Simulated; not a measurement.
# TaN: the cost of one run

Program: the Python package of the program. The levels of theory stand in the script. These are calculated values, not measurements.

## 1. The structure

The structure is cubic, space group Fm-3m (No. 225). Conventional cell: a = 4.358 Å, b = 4.358 Å, c = 4.358 Å, α = 90.00°, β = 90.00°, γ = 90.00°. Ta (site symmetry m-3m) has 6 N at 2.18 Å as nearest neighbours. Around N (site symmetry m-3m) lie 6 Ta at 2.18 Å.

Input file tan.vasp:

```text
TaN
1.0
   0.00000000    2.17900000    2.17900000
   2.17900000    0.00000000    2.17900000
   2.17900000    2.17900000    0.00000000
Ta N
1 1
Direct
   0.50000000    0.50000000    0.50000000
   0.00000000    0.00000000    0.00000000
```

## 2. The code

run_lattice.py

```python
"""How the lattice of TaN depends on the functional."""

import warnings

import dft as az
from ase.io import read
import numpy as np

config = {
    "cutoff": 550,
    "occupations": "Marzari-Vanderbilt",
    "width_ev": 0.05,
    "k_length": 26,
}

def edges_and_angles(cell):
    cell = np.asarray(cell)
    a, b, c = np.linalg.norm(cell, axis=1)
    cosines = cell[1] @ cell[2] / (b * c), cell[0] @ cell[2] / (a * c), cell[0] @ cell[1] / (a * b)
    return (a, b, c, *np.degrees(np.arccos(cosines)))


def main() -> None:
    warnings.simplefilter("ignore", az.DeckWarning)

    atoms = read("tan.vasp", format="vasp")
    cell = az.Crystal.from_ase(atoms)

    base = (
        cell.calculation()
        .basis(config["cutoff"])
        .occupations(config["occupations"], width=config["width_ev"])
        .kpoints(length=config["k_length"])
        .relax(cell=True)
    )

    levels = [("pbesol", "none"), ("lda", "none"), ("r2scan", "d4")]
    print("level            a       b       c    alpha   beta  gamma  V/atom  steps")
    for name, dispersion in levels:
        seen = []
        run = base.functional(name, dispersion=dispersion).session().plan()
        outcome = run.execute(on_event=lambda e: seen.append(e) if e["event"] == "relax_step" else None)
        cell = outcome.lattice.cell_ang
        label = name if dispersion == "none" else f"{name}+{dispersion}"
        print("{:13s} {:7.4f} {:7.4f} {:7.4f} {:6.2f} {:6.2f} {:6.2f}".format(label, *edges_and_angles(cell)), f"{abs(np.linalg.det(cell)) / len(outcome.lattice.sites):7.3f} {len(seen):5d}")


if __name__ == "__main__":
    main()
```

## 3. The input behind the calls

The package turns the script's settings into the engine's input (first run):

```yaml
crystal:
  lattice:
    - [0.0, 2.179, 2.179]
    - [2.179, 0.0, 2.179]
    - [2.179, 2.179, 0.0]
  atoms:
    - { symbol: Ta, position: [0.5, 0.5, 0.5] }
    - { symbol: "N", position: [0.0, 0.0, 0.0] }
basis:
  ecutwfc: 550.0
kpoints:
  mp_grid:
    grid: [10, 10, 10]
hamiltonian:
  xc: pbesol
  dispersion: none
scf:
  occupations:
    method: cold
    width: 0.05
relax:
  cell: {}
```

## 4. The run

Started as:

```sh
$ python run_lattice.py
```

Q: Estimate wall time and peak memory on 1 thread of Arm Neoverse N1, shared host.

About 34 s, with a peak of 0.51 GiB.
